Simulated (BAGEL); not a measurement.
**CH4N2Si (SMILES N#C[SiH2]N) at B3LYP/6-31G(d) (density fitting with qzvpp-jkfit, spherical functions)**

Aim: the energy change on altering one bond length of CH4N2Si at B3LYP/6-31G* (density fitting with qzvpp-jkfit, spherical functions), from 2 runs. 

The results are computed with BAGEL 1.2.2.

## 1. The structure to begin with

The species is CH4N2Si (8 atoms), meant as a singlet with charge 0. As SMILES, `N#C[SiH2]N`. The coordinates come from a GFN2-xTB relaxation. This is one conformer, not always the lowest.

Bond lengths: N1–C2 1.145 Å, C2–Si3 1.869 Å, Si3–N4 1.716 Å, Si3–H5 1.471 Å, Si3–H6 1.460 Å, N4–H7 1.006 Å, N4–H8 1.008 Å. Angles: N1–C2–Si3 179.0°, C2–Si3–N4 103.3°, C2–Si3–H5 105.8°, C2–Si3–H6 109.4°, N4–Si3–H5 117.6°, N4–Si3–H6 107.6°, Si3–N4–H7 120.1°, Si3–N4–H8 120.3°, H5–Si3–H6 112.6°, H7–N4–H8 110.3°.

## 2. The energy at B3LYP/6-31G(d) (density fitting with qzvpp-jkfit, spherical functions)

Contents of input.json:

```json
{ "bagel" : [

{
  "title" : "molecule",
  "basis" : "6-31gs.json",
  "df_basis" : "qzvpp-jkfit",
  "angstrom" : "true",
  "geometry" : [
    { "atom" : "N", "xyz" : [       1.673880,      -0.894910,       2.038860 ] },
    { "atom" : "C", "xyz" : [       1.098810,      -0.333010,       1.223480 ] },
    { "atom" : "Si", "xyz" : [       0.185790,       0.604160,      -0.110620 ] },
    { "atom" : "N", "xyz" : [      -1.059980,      -0.481240,      -0.575490 ] },
    { "atom" : "H", "xyz" : [       1.198110,       0.950600,      -1.119790 ] },
    { "atom" : "H", "xyz" : [      -0.450780,       1.781530,       0.472920 ] },
    { "atom" : "H", "xyz" : [      -1.794110,      -0.173190,      -1.191120 ] },
    { "atom" : "H", "xyz" : [      -0.851720,      -1.453950,      -0.738240 ] }
  ]
},

{ "title" : "ks", "xc_func" : "b3lyp" },

{ "title" : "print", "file" : "orbitals.molden", "orbitals" : "true" }

]}
```

The basis set 6-31G* is read from a file made from the Basis Set Exchange's data (not shown).

On the command line:

```sh
$ BAGEL_NUM_THREADS=1 BAGEL input.json > input.out
```

What it wrote:

```text
* using 1 threads per process

  ===============================================================
  ===============================================================

  *** Geometry ***

  { "atom" : "N", "xyz" : [      3.163175,     -1.691135,      3.852887 ] },
  { "atom" : "C", "xyz" : [      2.076450,     -0.629298,      2.312042 ] },
  { "atom" : "Si", "xyz" : [      0.351092,      1.141697,     -0.209042 ] },
  { "atom" : "N", "xyz" : [     -2.003072,     -0.909412,     -1.087518 ] },
  { "atom" : "H", "xyz" : [      2.264100,      1.796374,     -2.116096 ] },
  { "atom" : "H", "xyz" : [     -0.851851,      3.366604,      0.893689 ] },
  { "atom" : "H", "xyz" : [     -3.390377,     -0.327282,     -2.250891 ] },
  { "atom" : "H", "xyz" : [     -1.609518,     -2.747567,     -1.395071 ] },

  Number of auxiliary basis functions:      429

  Since a DF basis is specified, we compute 2- and 3-index integrals:
    o Being stored without compression. Storage requirement is 0.016 GB

  Number of basis functions:       68
  Number of electrons      :       38

    * METHOD: MOLECULE                             0.15

  *** Kohn-Sham DFT ***

    * Removing 13622 points whose weight is below 1.00e-10
    * Grid points: 105626

  === Nuclear Repulsion ===
   141.0044350959

       - DIIS with orbital gradients will be used.

  === KS iteration (b3lyp / 6-31gs.json) ===
      0       -414.81674404          0.16219218           0.22
      1       -409.74562826          0.16362424           0.21
      2       -403.73356794          0.17524165           0.21
      3       -422.01738570          0.18358995           0.24
      4       -435.06490595          0.08360121           0.22
      5       -439.19197532          0.03244269           0.21
      6       -439.45230247          0.01409099           0.21
      7       -439.50308071          0.00511155           0.21
      8       -439.51077895          0.00088801           0.24
      9       -439.51108750          0.00016747           0.23
     10       -439.51109504          0.00004520           0.21
     11       -439.51109566          0.00001827           0.22
     12       -439.51109578          0.00000211           0.21
     13       -439.51109578          0.00000085           0.21
     14       -439.51109578          0.00000022           0.21
     15       -439.51109578          0.00000005           0.21
     16       -439.51109578          0.00000001           0.24
     17       -439.51109578          0.00000001           0.22
    * SCF iteration converged.

    * Permanent dipole moment:
           (    0.870076,    -0.405018,     1.407599) a.u.

    * METHOD: KS                                   4.37

    * METHOD: PRINT                                0.01

  ===============================================================
```

Wall time 4.8 s (1 thread of Arm Neoverse V2, shared host); peak memory 0.35 GiB.

## 3. The distorted shape at the same level

Contents of input.json:

```json
{ "bagel" : [

{
  "title" : "molecule",
  "basis" : "6-31gs.json",
  "df_basis" : "qzvpp-jkfit",
  "angstrom" : true,
  "geometry" : [
    { "atom" : "N", "xyz" : [       1.522041,      -0.946873,       2.190226 ] },
    { "atom" : "C", "xyz" : [       0.946971,      -0.384973,       1.374846 ] },
    { "atom" : "Si", "xyz" : [       0.033951,       0.552197,       0.040746 ] },
    { "atom" : "N", "xyz" : [      -1.211819,      -0.533203,      -0.424124 ] },
    { "atom" : "H", "xyz" : [       1.198110,       0.950600,      -1.119790 ] },
    { "atom" : "H", "xyz" : [      -0.602619,       1.729567,       0.624286 ] },
    { "atom" : "H", "xyz" : [      -1.945949,      -0.225153,      -1.039754 ] },
    { "atom" : "H", "xyz" : [      -1.003559,      -1.505913,      -0.586874 ] }
  ]
},

{ "title" : "ks", "xc_func" : "b3lyp" },

{ "title" : "print", "file" : "orbitals.molden", "orbitals" : true }

]}
```

The basis set 6-31G* is read from a file made from the Basis Set Exchange's data (not shown).

On the command line:

```sh
$ BAGEL_NUM_THREADS=1 BAGEL input.json > input.out
```

What it wrote:

```text
* using 1 threads per process

  ===============================================================
  ===============================================================

  *** Geometry ***

  { "atom" : "N", "xyz" : [      2.876241,     -1.789331,      4.138927 ] },
  { "atom" : "C", "xyz" : [      1.789516,     -0.727494,      2.598082 ] },
  { "atom" : "Si", "xyz" : [      0.064158,      1.043501,      0.076999 ] },
  { "atom" : "N", "xyz" : [     -2.290006,     -1.007608,     -0.801478 ] },
  { "atom" : "H", "xyz" : [      2.264100,      1.796374,     -2.116096 ] },
  { "atom" : "H", "xyz" : [     -1.138785,      3.268408,      1.179730 ] },
  { "atom" : "H", "xyz" : [     -3.677311,     -0.425478,     -1.964850 ] },
  { "atom" : "H", "xyz" : [     -1.896452,     -2.845763,     -1.109031 ] },

  Number of auxiliary basis functions:      429

  Since a DF basis is specified, we compute 2- and 3-index integrals:
    o Being stored without compression. Storage requirement is 0.016 GB

  Number of basis functions:       68
  Number of electrons      :       38

    * METHOD: MOLECULE                             0.15

  *** Kohn-Sham DFT ***

    * Removing 13434 points whose weight is below 1.00e-10
    * Grid points: 105814

  === Nuclear Repulsion ===
   140.1231346545

       - DIIS with orbital gradients will be used.

  === KS iteration (b3lyp / 6-31gs.json) ===
      0       -414.63348389          0.16167803           0.22
      1       -409.61909357          0.16402224           0.21
      2       -403.48542924          0.17438334           0.21
      3       -421.55417080          0.18218900           0.24
      4       -434.58394331          0.08787283           0.21
      5       -439.18831405          0.03229380           0.21
      6       -439.41347288          0.01744118           0.21
      7       -439.49473970          0.00439171           0.21
      8       -439.50072225          0.00044950           0.21
      9       -439.50081166          0.00013053           0.24
     10       -439.50081777          0.00004347           0.21
     11       -439.50081834          0.00000802           0.21
     12       -439.50081836          0.00000172           0.21
     13       -439.50081836          0.00000053           0.21
     14       -439.50081836          0.00000025           0.21
     15       -439.50081836          0.00000009           0.21
     16       -439.50081836          0.00000002           0.23
     17       -439.50081836          0.00000001           0.21
    * SCF iteration converged.

    * Permanent dipole moment:
           (    0.984257,    -0.346053,     1.300481) a.u.

    * METHOD: KS                                   4.26

    * METHOD: PRINT                                0.01

  ===============================================================
```

It took 4.8 s on 1 thread of Arm Neoverse V2, shared host; peak memory 0.35 GiB.

## 4. Summary of results

Level: B3LYP/6-31G* (density fitting with qzvpp-jkfit, spherical functions).

| quantity | value |
| --- | --- |
| first shape: total energy | -439.51110 Eh |
| first shape: dipole moment | 4.33 D |
| first shape: HOMO energy | -7.51 eV |
| first shape: LUMO energy | -0.55 eV |
| first shape: HOMO–LUMO gap | 6.96 eV |
| distorted shape: total energy | -439.50082 Eh |
| distorted shape: dipole moment | 4.24 D |
| distorted shape: HOMO energy | -7.55 eV |
| distorted shape: LUMO energy | -0.60 eV |
| distorted shape: HOMO–LUMO gap | 6.96 eV |
| energy change with the Si3–H5 bond stretched from 1.471 to 1.691 Å | 0.280 eV |

What this shows: With the Si3–H5 bond stretched from 1.471 to 1.691 Å the energy rises by 0.28 eV (6.4 kcal/mol). The first shape isn't relaxed at this level, so the change isn't measured from a minimum.
